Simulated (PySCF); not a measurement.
**C3H8AsB: core binding energies at several levels of theory**

How much do the core binding energies of C3H8AsB (`[AsH2]BC1CC1`) depend on the level of theory, and what does each level cost?

The runs use PySCF 2.14.0, with density-fitted response routines of our own; the level of theory stands in each step. All values are computed, except where a source is named. Atoms are numbered from 0 throughout.

**1. The starting structure**

13 atoms, charge 0, multiplicity 1; geometry from: GFN2-xTB. The atoms were then displaced at random by about 0.01 Å, so the start is not that level's minimum.

Bonds of the start (Å): As0–B1 2.02, B1–C2 1.55, C2–C3 1.48, C3–C4 1.48, C4–C2 1.51, As0–H5 1.48, As0–H6 1.52, B1–H7 1.16, C2–H8 1.10, C3–H9 1.10, C3–H10 1.10, C4–H11 1.06, C4–H12 1.10.

**2. Optimising the geometry at PBE0-D3(BJ)/def2-SVP**

The job: settings as JSON, then the geometry in Å.

```
{"job": {"xc": "PBE0", "basis": "def2-SVP", "d3": "d3bj", "grid": 1, "shake": 0.01, "kind": "geom"}, "charge": 0, "multiplicity": 1}
As     2.839130    -0.284280     0.377110
B      0.859950    -0.681250     0.241840
C     -0.211390     0.430280     0.083610
C     -1.511240     0.306910     0.776800
C     -1.473520     0.158070    -0.700090
H      3.207650    -1.247700    -0.683650
H      2.803530     0.841040    -0.649070
H      0.510410    -1.781220     0.357890
H      0.151060     1.468040     0.029020
H     -1.724150    -0.583420     1.381780
H     -1.979950     1.200530     1.208760
H     -1.591140    -0.816770    -1.111920
H     -1.874520     0.972890    -1.322410
```

Command:

```console
> OMP_NUM_THREADS=1 python probes_run.py task.json out
```

One launch serves the whole session: the jobs run in the order shown.

Output:

```text
step   0  E = -2378.98895862  max force = 0.034092
step   1  E = -2378.99405010  max force = 0.008158
step   2  E = -2378.99466089  max force = 0.002398
step   3  E = -2378.99474391  max force = 0.001002
step   4  E = -2378.99478298  max force = 0.000810
step   5  E = -2378.99480101  max force = 0.000572
step   6  E = -2378.99481106  max force = 0.000516
step   7  E = -2378.99481528  max force = 0.000451
step   8  E = -2378.99482081  max force = 0.000369
optimisation converged
```

Wall time 100 s (1 thread of Arm Neoverse N1, shared host); peak memory 0.54 GiB.

Relaxation path:

```csv
step,energy from step 0 (eV),largest force component (eV/Å)
0,0.0000,1.7531
1,-0.1385,0.4195
2,-0.1552,0.1233
3,-0.1574,0.0515
4,-0.1585,0.0417
5,-0.1590,0.0294
6,-0.1593,0.0265
7,-0.1594,0.0232
8,-0.1595,0.0190
```

Close pairs (by a distance rule), those that changed most:

```csv
bond,before (Å),after (Å),change (Å)
B1–H7,1.160,1.213,+0.053
C2–C3,1.478,1.528,+0.050
As0–H5,1.480,1.518,+0.038
C4–H11,1.065,1.093,+0.028
C2–C4,1.510,1.532,+0.022
B1–C2,1.552,1.532,-0.020
As0–B1,2.023,2.010,-0.013
C3–C4,1.485,1.474,-0.011
```

The final coordinates are the input of the step that follows.

```csv
at the end point,value
point group (found at 0.08 Å tolerance),C1
"rotational constants (GHz, main isotopes)","13.374, 1.088, 1.077"
dipole moment (D),1.68
```

**3. Core holes by ΔSCF: SCAN, X2C**

The job: settings as JSON, then the geometry in Å.

```
{"job": {"kind": "xps"}, "charge": 0, "multiplicity": 1}
As     2.804030    -0.289554    -0.279605
B      0.834160    -0.622928    -0.057803
C     -0.190051     0.488400     0.192380
C     -1.370902     0.200204     1.118247
C     -1.607896     0.247109    -0.336154
H      3.043434    -1.257560    -1.424193
H      2.717572     0.956277    -1.146094
H      0.471388    -1.779085    -0.000681
H      0.128490     1.535575     0.166638
H     -1.389228    -0.768525     1.623972
H     -1.715775     1.037169     1.730978
H     -1.798940    -0.687122    -0.870136
H     -2.114568     1.120003    -0.755498
```

With the program's defaults for keys left out, this is: delta-SCF UKS SCAN, pcX-2 on the ionised atom, pcseg-1 elsewhere, spin-free X2C.

Output:

```text
ground state, core basis on atom 1 (B), 154 functions
  cycle   1  E = -2399.26469463  |g| = 3.83e-01
  cycle   2  E = -2399.22666051  |g| = 5.28e-01
  cycle   3  E = -2399.30895161  |g| = 6.09e-02
  cycle   4  E = -2399.31003114  |g| = 2.29e-02
  cycle   5  E = -2399.31019060  |g| = 7.04e-03
  cycle   6  E = -2399.31019880  |g| = 2.84e-03
  cycle   7  E = -2399.31020319  |g| = 8.28e-04
  cycle   8  E = -2399.31020163  |g| = 1.93e-04
  E(ground) = -2399.21957736 Eh
hole in B 1s of atom 1
  cycle   1  E = -2391.69419237  |g| = 1.17e+00
  cycle   2  E = -2389.93592129  |g| = 1.96e+00
  cycle   3  E = -2391.97432057  |g| = 4.56e-01
  cycle   4  E = -2392.01126608  |g| = 3.88e-01
  cycle   5  E = -2392.11941141  |g| = 1.41e-01
  cycle   6  E = -2392.13195588  |g| = 6.10e-02
  cycle   7  E = -2392.13425949  |g| = 1.33e-02
  cycle   8  E = -2392.13445662  |g| = 7.10e-03
  cycle   9  E = -2392.13454769  |g| = 4.72e-03
  cycle  10  E = -2392.13459947  |g| = 3.71e-03
  cycle  11  E = -2392.13462986  |g| = 2.27e-03
  cycle  12  E = -2392.13463631  |g| = 7.26e-04
  cycle  13  E = -2392.13463826  |g| = 3.43e-04
  E(ion) = -2392.04407915 Eh   <S^2> = 0.8744   hole on atom = 1.000   binding energy = 195.255 eV
ground state, core basis on atom 2 (C), 154 functions
  cycle   1  E = -2399.31915402  |g| = 5.85e-02
  cycle   2  E = -2399.31900586  |g| = 2.83e-02
  cycle   3  E = -2399.31896369  |g| = 3.02e-02
  cycle   4  E = -2399.31925647  |g| = 1.31e-03
  cycle   5  E = -2399.31925631  |g| = 4.14e-04
  E(ground) = -2399.22768266 Eh
hole in C 1s of atom 2
  cycle   1  E = -2388.07358767  |g| = 1.52e+00
  cycle   2  E = -2386.93001253  |g| = 2.06e+00
  cycle   3  E = -2388.53782691  |g| = 4.43e-01
  cycle   4  E = -2388.57832077  |g| = 3.13e-01
  cycle   5  E = -2388.64952094  |g| = 8.28e-02
  cycle   6  E = -2388.65377349  |g| = 2.06e-02
  cycle   7  E = -2388.65402558  |g| = 9.32e-03
  cycle   8  E = -2388.65407418  |g| = 2.29e-03
  cycle   9  E = -2388.65408230  |g| = 1.39e-03
  cycle  10  E = -2388.65408428  |g| = 5.86e-04
  cycle  11  E = -2388.65408387  |g| = 1.87e-04
  E(ion) = -2388.56133877 Eh   <S^2> = 0.7716   hole on atom = 1.000   binding energy = 290.246 eV
ground state, core basis on atom 3 (C), 154 functions
  cycle   1  E = -2399.31939219  |g| = 5.77e-02
  cycle   2  E = -2399.31930909  |g| = 2.45e-02
  cycle   3  E = -2399.31928623  |g| = 2.61e-02
  cycle   4  E = -2399.31946054  |g| = 2.13e-03
  cycle   5  E = -2399.31946193  |g| = 4.24e-04
  E(ground) = -2399.22769392 Eh
hole in C 1s of atom 3
  cycle   1  E = -2388.05793546  |g| = 1.51e+00
  cycle   2  E = -2386.63877032  |g| = 2.14e+00
  cycle   3  E = -2388.50004221  |g| = 4.67e-01
  cycle   4  E = -2388.53371845  |g| = 3.79e-01
  cycle   5  E = -2388.62363905  |g| = 1.23e-01
  cycle   6  E = -2388.63351013  |g| = 3.80e-02
  cycle   7  E = -2388.63445085  |g| = 1.07e-02
  cycle   8  E = -2388.63452341  |g| = 3.69e-03
  cycle   9  E = -2388.63453417  |g| = 1.96e-03
  cycle  10  E = -2388.63453686  |g| = 1.03e-03
  cycle  11  E = -2388.63453906  |g| = 3.56e-04
  E(ion) = -2388.54186344 Eh   <S^2> = 0.7727   hole on atom = 1.000   binding energy = 290.776 eV
```

It took 41 s on 1 thread of Arm Neoverse N1, shared host; peak memory 0.52 GiB.

Binding energies by hole, beside the orbital energy of the ground state; the difference holds orbital relaxation and, for a density functional, its self-interaction error:

```csv
hole,stands for,environment,ΔSCF (eV),−ε (eV),⟨S²⟩
B1s on B1,B1,"boron bonded to C, As, H",195.26 (doubtful),180.3,0.874
C1s on C2,C2,three-membered-ring carbon,290.25,273.7,0.772
C1s on C3,"C3, C4",three-membered-ring carbon,290.78,274.1,0.773
```

Each hole run stands for the others of its class of like atoms.

Doubtful: the ion did not converge, its hole moved, or its ⟨S²⟩ is well above 0.75.

**4. Core holes by ΔSCF: B3LYP, X2C**

Same as in step 3 but for these lines:

```diff
@@ -1,2 +1,2 @@
-{"job": {"kind": "xps"}, "charge": 0, "multiplicity": 1}
+{"job": {"kind": "xps", "xc": "B3LYP"}, "charge": 0, "multiplicity": 1}
 As     2.804030    -0.289554    -0.279605
```

Method: delta-SCF UKS B3LYP, pcX-2 on the ionised atom, pcseg-1 elsewhere, spin-free X2C.

Output:

```text
ground state, core basis on atom 1 (B), 154 functions
  cycle   1  E = -2399.14711173  |g| = 3.08e-01
  cycle   2  E = -2399.13908983  |g| = 3.65e-01
  cycle   3  E = -2399.17693275  |g| = 4.60e-02
  cycle   4  E = -2399.17746771  |g| = 1.68e-02
  cycle   5  E = -2399.17755060  |g| = 3.62e-03
  cycle   6  E = -2399.17755306  |g| = 1.30e-03
  cycle   7  E = -2399.17755417  |g| = 2.68e-04
  E(ground) = -2399.17986848 Eh
hole in B 1s of atom 1
  cycle   1  E = -2391.54734269  |g| = 1.17e+00
  cycle   2  E = -2390.01072755  |g| = 1.89e+00
  cycle   3  E = -2391.86222357  |g| = 4.18e-01
  cycle   4  E = -2391.95111196  |g| = 2.30e-01
  cycle   5  E = -2391.98474123  |g| = 9.64e-02
  cycle   6  E = -2391.99006294  |g| = 2.20e-02
  cycle   7  E = -2391.99036901  |g| = 5.14e-03
  cycle   8  E = -2391.99040498  |g| = 2.09e-03
  cycle   9  E = -2391.99042253  |g| = 1.12e-03
  cycle  10  E = -2391.99043154  |g| = 8.26e-04
  cycle  11  E = -2391.99043181  |g| = 6.32e-04
  cycle  12  E = -2391.99042881  |g| = 2.56e-04
  E(ion) = -2391.99266066 Eh   <S^2> = 0.7855   hole on atom = 1.000   binding energy = 195.574 eV
ground state, core basis on atom 2 (C), 154 functions
  cycle   1  E = -2399.18457759  |g| = 4.28e-02
  cycle   2  E = -2399.18452910  |g| = 2.09e-02
  cycle   3  E = -2399.18456425  |g| = 1.70e-02
  cycle   4  E = -2399.18463780  |g| = 7.89e-04
  cycle   5  E = -2399.18463898  |g| = 2.54e-04
  E(ground) = -2399.18693692 Eh
hole in C 1s of atom 2
  cycle   1  E = -2387.94398813  |g| = 1.53e+00
  cycle   2  E = -2387.11394750  |g| = 1.93e+00
  cycle   3  E = -2388.45773101  |g| = 3.35e-01
  cycle   4  E = -2388.49627578  |g| = 1.68e-01
  cycle   5  E = -2388.51511645  |g| = 4.14e-02
  cycle   6  E = -2388.51618271  |g| = 7.27e-03
  cycle   7  E = -2388.51621504  |g| = 2.91e-03
  cycle   8  E = -2388.51621986  |g| = 7.59e-04
  cycle   9  E = -2388.51622200  |g| = 3.47e-04
  E(ion) = -2388.51847441 Eh   <S^2> = 0.7604   hole on atom = 1.000   binding energy = 290.304 eV
ground state, core basis on atom 3 (C), 154 functions
  cycle   1  E = -2399.18475145  |g| = 4.29e-02
  cycle   2  E = -2399.18472240  |g| = 1.87e-02
  cycle   3  E = -2399.18474309  |g| = 1.58e-02
  cycle   4  E = -2399.18480176  |g| = 9.65e-04
  cycle   5  E = -2399.18480108  |g| = 2.45e-04
  E(ground) = -2399.18734859 Eh
hole in C 1s of atom 3
  cycle   1  E = -2387.92681225  |g| = 1.52e+00
  cycle   2  E = -2386.95313223  |g| = 1.99e+00
  cycle   3  E = -2388.42940128  |g| = 3.43e-01
  cycle   4  E = -2388.46542583  |g| = 2.13e-01
  cycle   5  E = -2388.49285088  |g| = 6.42e-02
  cycle   6  E = -2388.49531157  |g| = 1.24e-02
  cycle   7  E = -2388.49541516  |g| = 3.59e-03
  cycle   8  E = -2388.49542362  |g| = 1.31e-03
  cycle   9  E = -2388.49542552  |g| = 5.46e-04
  cycle  10  E = -2388.49542511  |g| = 2.43e-04
  E(ion) = -2388.49791070 Eh   <S^2> = 0.7610   hole on atom = 1.000   binding energy = 290.874 eV
```

Run time: 53 s. Hardware: 1 thread of Arm Neoverse N1, shared host; peak memory 0.61 GiB.

Binding energies by hole, beside the orbital energy of the ground state; the difference holds orbital relaxation and, for a density functional, its self-interaction error:

```csv
hole,stands for,environment,ΔSCF (eV),−ε (eV),⟨S²⟩
B1s on B1,B1,"boron bonded to C, As, H",195.57,183.9,0.785
C1s on C2,C2,three-membered-ring carbon,290.30,277.0,0.760
C1s on C3,"C3, C4",three-membered-ring carbon,290.87,277.4,0.761
```

Each hole run stands for the others of its class of like atoms.

**5. Core holes by ΔSCF: PBE0, X2C**

Same as in step 4 but for these lines:

```diff
@@ -1,2 +1,2 @@
-{"job": {"kind": "xps", "xc": "B3LYP"}, "charge": 0, "multiplicity": 1}
+{"job": {"kind": "xps", "xc": "PBE0"}, "charge": 0, "multiplicity": 1}
 As     2.804030    -0.289554    -0.279605
```

With the program's defaults for keys left out, this is: delta-SCF UKS PBE0, pcX-2 on the ionised atom, pcseg-1 elsewhere, spin-free X2C.

Output:

```text
ground state, core basis on atom 1 (B), 154 functions
  cycle   1  E = -2398.64147476  |g| = 2.68e-01
  cycle   2  E = -2398.64180184  |g| = 2.83e-01
  cycle   3  E = -2398.66471610  |g| = 3.95e-02
  cycle   4  E = -2398.66509070  |g| = 1.52e-02
  cycle   5  E = -2398.66515487  |g| = 3.01e-03
  cycle   6  E = -2398.66516150  |g| = 1.13e-03
  cycle   7  E = -2398.66516142  |g| = 1.96e-04
  E(ground) = -2398.66719711 Eh
hole in B 1s of atom 1
  cycle   1  E = -2391.05727542  |g| = 1.17e+00
  cycle   2  E = -2389.73107410  |g| = 1.78e+00
  cycle   3  E = -2391.37670680  |g| = 4.09e-01
  cycle   4  E = -2391.47370052  |g| = 1.85e-01
  cycle   5  E = -2391.49497324  |g| = 8.04e-02
  cycle   6  E = -2391.49866838  |g| = 1.67e-02
  cycle   7  E = -2391.49890255  |g| = 5.33e-03
  cycle   8  E = -2391.49897314  |g| = 3.16e-03
  cycle   9  E = -2391.49902856  |g| = 1.76e-03
  cycle  10  E = -2391.49904707  |g| = 1.21e-03
  cycle  11  E = -2391.49904923  |g| = 5.95e-04
  cycle  12  E = -2391.49904983  |g| = 1.56e-04
  E(ion) = -2391.50100984 Eh   <S^2> = 0.8164   hole on atom = 1.000   binding energy = 195.002 eV
ground state, core basis on atom 2 (C), 154 functions
  cycle   1  E = -2398.67311023  |g| = 5.88e-02
  cycle   2  E = -2398.67308586  |g| = 1.86e-02
  cycle   3  E = -2398.67308293  |g| = 1.86e-02
  cycle   4  E = -2398.67317000  |g| = 6.20e-04
  cycle   5  E = -2398.67317208  |g| = 1.98e-04
  E(ground) = -2398.67518212 Eh
hole in C 1s of atom 2
  cycle   1  E = -2387.45078767  |g| = 1.53e+00
  cycle   2  E = -2386.80041013  |g| = 1.80e+00
  cycle   3  E = -2387.97051973  |g| = 3.18e-01
  cycle   4  E = -2388.00953892  |g| = 1.34e-01
  cycle   5  E = -2388.02114261  |g| = 3.41e-02
  cycle   6  E = -2388.02186300  |g| = 5.25e-03
  cycle   7  E = -2388.02188321  |g| = 2.60e-03
  cycle   8  E = -2388.02188858  |g| = 8.45e-04
  cycle   9  E = -2388.02188885  |g| = 3.20e-04
  E(ion) = -2388.02386038 Eh   <S^2> = 0.7638   hole on atom = 1.000   binding energy = 289.837 eV
ground state, core basis on atom 3 (C), 154 functions
  cycle   1  E = -2398.67287369  |g| = 5.89e-02
  cycle   2  E = -2398.67285388  |g| = 1.77e-02
  cycle   3  E = -2398.67285177  |g| = 1.78e-02
  cycle   4  E = -2398.67292670  |g| = 9.45e-04
  cycle   5  E = -2398.67292682  |g| = 1.81e-04
  E(ground) = -2398.67517615 Eh
hole in C 1s of atom 3
  cycle   1  E = -2387.43516402  |g| = 1.52e+00
  cycle   2  E = -2386.73306411  |g| = 1.82e+00
  cycle   3  E = -2387.95253021  |g| = 3.09e-01
  cycle   4  E = -2387.98922482  |g| = 1.43e-01
  cycle   5  E = -2388.00090228  |g| = 5.12e-02
  cycle   6  E = -2388.00246460  |g| = 7.76e-03
  cycle   7  E = -2388.00250549  |g| = 2.75e-03
  cycle   8  E = -2388.00251313  |g| = 1.25e-03
  cycle   9  E = -2388.00251343  |g| = 5.41e-04
  cycle  10  E = -2388.00251287  |g| = 1.93e-04
  E(ion) = -2388.00470528 Eh   <S^2> = 0.7646   hole on atom = 1.000   binding energy = 290.358 eV
```

It took 53 s on 1 thread of Arm Neoverse N1, shared host; peak memory 0.61 GiB.

The holes in one table. −ε is the ground-state orbital energy:

```csv
hole,stands for,environment,ΔSCF (eV),−ε (eV),⟨S²⟩
B1s on B1,B1,"boron bonded to C, As, H",195.00,184.9,0.816
C1s on C2,C2,three-membered-ring carbon,289.84,278.4,0.764
C1s on C3,"C3, C4",three-membered-ring carbon,290.36,278.8,0.765
```

Each hole run stands for the others of its class of like atoms.

**6. X-ray photoelectron lines: PBE, X2C**

Same as in step 5 but for these lines:

```diff
@@ -1,2 +1,2 @@
-{"job": {"kind": "xps", "xc": "PBE0"}, "charge": 0, "multiplicity": 1}
+{"job": {"kind": "xps", "xc": "PBE"}, "charge": 0, "multiplicity": 1}
 As     2.804030    -0.289554    -0.279605
```

Level: delta-SCF UKS PBE, pcX-2 on the ionised atom, pcseg-1 elsewhere, spin-free X2C.

Output:

```text
ground state, core basis on atom 1 (B), 154 functions
  cycle   1  E = -2398.52782586  |g| = 4.07e-01
  cycle   2  E = -2398.45577414  |g| = 6.51e-01
  cycle   3  E = -2398.57982298  |g| = 7.85e-02
  cycle   4  E = -2398.58172882  |g| = 2.79e-02
  cycle   5  E = -2398.58196455  |g| = 7.86e-03
  cycle   6  E = -2398.58198300  |g| = 3.37e-03
  cycle   7  E = -2398.58198499  |g| = 7.52e-04
  cycle   8  E = -2398.58198632  |g| = 1.16e-04
  E(ground) = -2398.58472289 Eh
hole in B 1s of atom 1
  cycle   1  E = -2390.98865792  |g| = 1.18e+00
  cycle   2  E = -2388.88646522  |g| = 2.12e+00
  cycle   3  E = -2391.26263507  |g| = 4.75e-01
  cycle   4  E = -2391.20605224  |g| = 5.29e-01
  cycle   5  E = -2391.41909082  |g| = 1.52e-01
  cycle   6  E = -2391.43156688  |g| = 8.89e-02
  cycle   7  E = -2391.43620472  |g| = 1.81e-02
  cycle   8  E = -2391.43652396  |g| = 4.71e-03
  cycle   9  E = -2391.43654117  |g| = 2.27e-03
  cycle  10  E = -2391.43654761  |g| = 8.37e-04
  cycle  11  E = -2391.43654820  |g| = 7.51e-04
  cycle  12  E = -2391.43654842  |g| = 2.11e-04
  E(ion) = -2391.43918175 Eh   <S^2> = 0.8080   hole on atom = 1.000   binding energy = 194.440 eV
ground state, core basis on atom 2 (C), 154 functions
  cycle   1  E = -2398.58936738  |g| = 7.32e-02
  cycle   2  E = -2398.58920455  |g| = 3.08e-02
  cycle   3  E = -2398.58902983  |g| = 3.95e-02
  cycle   4  E = -2398.58944484  |g| = 2.44e-03
  cycle   5  E = -2398.58944841  |g| = 7.48e-04
  cycle   6  E = -2398.58945053  |g| = 1.22e-04
  E(ground) = -2398.59216055 Eh
hole in C 1s of atom 2
  cycle   1  E = -2387.37809416  |g| = 1.54e+00
  cycle   2  E = -2385.70185807  |g| = 2.35e+00
  cycle   3  E = -2387.79872813  |g| = 4.83e-01
  cycle   4  E = -2387.76827807  |g| = 4.83e-01
  cycle   5  E = -2387.94403996  |g| = 1.01e-01
  cycle   6  E = -2387.95007144  |g| = 3.90e-02
  cycle   7  E = -2387.95098254  |g| = 1.30e-02
  cycle   8  E = -2387.95107257  |g| = 1.78e-03
  cycle   9  E = -2387.95107503  |g| = 6.34e-04
  cycle  10  E = -2387.95107540  |g| = 2.09e-04
  E(ion) = -2387.95373380 Eh   <S^2> = 0.7612   hole on atom = 1.000   binding energy = 289.486 eV
ground state, core basis on atom 3 (C), 154 functions
  cycle   1  E = -2398.58932062  |g| = 7.31e-02
  cycle   2  E = -2398.58921143  |g| = 2.70e-02
  cycle   3  E = -2398.58908267  |g| = 3.53e-02
  cycle   4  E = -2398.58938555  |g| = 2.05e-03
  cycle   5  E = -2398.58938718  |g| = 6.40e-04
  cycle   6  E = -2398.58938677  |g| = 1.40e-04
  E(ground) = -2398.59241228 Eh
hole in C 1s of atom 3
  cycle   1  E = -2387.36437855  |g| = 1.53e+00
  cycle   2  E = -2385.29327192  |g| = 2.44e+00
  cycle   3  E = -2387.74854877  |g| = 5.39e-01
  cycle   4  E = -2387.75455047  |g| = 5.14e-01
  cycle   5  E = -2387.91394259  |g| = 1.58e-01
  cycle   6  E = -2387.93058826  |g| = 6.20e-02
  cycle   7  E = -2387.93332358  |g| = 1.50e-02
  cycle   8  E = -2387.93343656  |g| = 3.25e-03
  cycle   9  E = -2387.93344198  |g| = 7.65e-04
  cycle  10  E = -2387.93344196  |g| = 2.80e-04
  E(ion) = -2387.93638318 Eh   <S^2> = 0.7617   hole on atom = 1.000   binding energy = 289.965 eV
```

It took 26 s on 1 thread of Arm Neoverse N1, shared host; peak memory 0.52 GiB.

The holes in one table. −ε is the ground-state orbital energy:

```csv
hole,stands for,environment,ΔSCF (eV),−ε (eV),⟨S²⟩
B1s on B1,B1,"boron bonded to C, As, H",194.44,177.3,0.808
C1s on C2,C2,three-membered-ring carbon,289.49,269.2,0.761
C1s on C3,"C3, C4",three-membered-ring carbon,289.97,269.6,0.762
```

Each hole run stands for the others of its class of like atoms.

**7. Core holes by ΔSCF: HF, X2C**

Same as in step 6 but for these lines:

```diff
@@ -1,2 +1,2 @@
-{"job": {"kind": "xps", "xc": "PBE"}, "charge": 0, "multiplicity": 1}
+{"job": {"kind": "xps", "xc": "HF"}, "charge": 0, "multiplicity": 1}
 As     2.804030    -0.289554    -0.279605
```

Level: delta-SCF UKS HF, pcX-2 on the ionised atom, pcseg-1 elsewhere, spin-free X2C.

Output:

```text
ground state, core basis on atom 1 (B), 154 functions
  cycle   1  E = -2396.30080003  |g| = 3.71e-01
  cycle   2  E = -2396.35717485  |g| = 1.30e-01
  cycle   3  E = -2396.36291089  |g| = 5.30e-02
  cycle   4  E = -2396.36400269  |g| = 8.17e-03
  cycle   5  E = -2396.36404751  |g| = 2.77e-03
  cycle   6  E = -2396.36405556  |g| = 8.87e-04
  cycle   7  E = -2396.36405644  |g| = 2.27e-04
  E(ground) = -2396.36405644 Eh
hole in B 1s of atom 1
  cycle   1  E = -2388.74777597  |g| = 1.15e+00
  cycle   2  E = -2388.90720999  |g| = 7.16e-01
  cycle   3  E = -2389.15618646  |g| = 1.71e-01
  cycle   4  E = -2389.17325156  |g| = 2.84e-02
  cycle   5  E = -2389.17456112  |g| = 1.65e-02
  cycle   6  E = -2389.17518433  |g| = 9.40e-03
  cycle   7  E = -2389.17547317  |g| = 5.29e-03
  cycle   8  E = -2389.17559274  |g| = 3.68e-03
  cycle   9  E = -2389.17567430  |g| = 2.70e-03
  cycle  10  E = -2389.17573753  |g| = 1.91e-03
  cycle  11  E = -2389.17577547  |g| = 1.35e-03
  cycle  12  E = -2389.17580019  |g| = 7.96e-04
  cycle  13  E = -2389.17580858  |g| = 4.74e-04
  E(ion) = -2389.17580858 Eh   <S^2> = 0.8366   hole on atom = 1.000   binding energy = 195.602 eV
ground state, core basis on atom 2 (C), 154 functions
  cycle   1  E = -2396.37357922  |g| = 2.90e-02
  cycle   2  E = -2396.37367771  |g| = 5.26e-03
  cycle   3  E = -2396.37368429  |g| = 2.56e-03
  cycle   4  E = -2396.37368600  |g| = 3.29e-04
  E(ground) = -2396.37368600 Eh
hole in C 1s of atom 2
  cycle   1  E = -2385.14861144  |g| = 1.51e+00
  cycle   2  E = -2385.46162409  |g| = 8.61e-01
  cycle   3  E = -2385.71225149  |g| = 1.21e-01
  cycle   4  E = -2385.71875595  |g| = 2.37e-02
  cycle   5  E = -2385.71935376  |g| = 1.44e-02
  cycle   6  E = -2385.71971119  |g| = 8.35e-03
  cycle   7  E = -2385.71990604  |g| = 2.56e-03
  cycle   8  E = -2385.71992278  |g| = 7.80e-04
  cycle   9  E = -2385.71992411  |g| = 3.18e-04
  E(ion) = -2385.71992411 Eh   <S^2> = 0.7887   hole on atom = 1.000   binding energy = 289.904 eV
ground state, core basis on atom 3 (C), 154 functions
  cycle   1  E = -2396.37293221  |g| = 2.69e-02
  cycle   2  E = -2396.37301232  |g| = 5.06e-03
  cycle   3  E = -2396.37301865  |g| = 2.45e-03
  cycle   4  E = -2396.37302020  |g| = 3.34e-04
  E(ground) = -2396.37302020 Eh
hole in C 1s of atom 3
  cycle   1  E = -2385.12453529  |g| = 1.50e+00
  cycle   2  E = -2385.45737041  |g| = 8.31e-01
  cycle   3  E = -2385.68533960  |g| = 1.14e-01
  cycle   4  E = -2385.69131640  |g| = 2.45e-02
  cycle   5  E = -2385.69202213  |g| = 1.54e-02
  cycle   6  E = -2385.69244410  |g| = 8.91e-03
  cycle   7  E = -2385.69266143  |g| = 3.29e-03
  cycle   8  E = -2385.69269047  |g| = 1.10e-03
  cycle   9  E = -2385.69269340  |g| = 5.02e-04
  cycle  10  E = -2385.69269411  |g| = 2.83e-04
  E(ion) = -2385.69269411 Eh   <S^2> = 0.7925   hole on atom = 1.000   binding energy = 290.626 eV
```

It took 33 s on 1 thread of Arm Neoverse N1, shared host; peak memory 0.52 GiB.

The holes in one table. −ε is the ground-state orbital energy:

```csv
hole,stands for,environment,ΔSCF (eV),−ε (eV),⟨S²⟩
B1s on B1,B1,"boron bonded to C, As, H",195.60,207.3,0.837
C1s on C2,C2,three-membered-ring carbon,289.90,305.4,0.789
C1s on C3,"C3, C4",three-membered-ring carbon,290.63,306.1,0.793
```

Each hole run stands for the others of its class of like atoms.

[end of part 1 of 2]
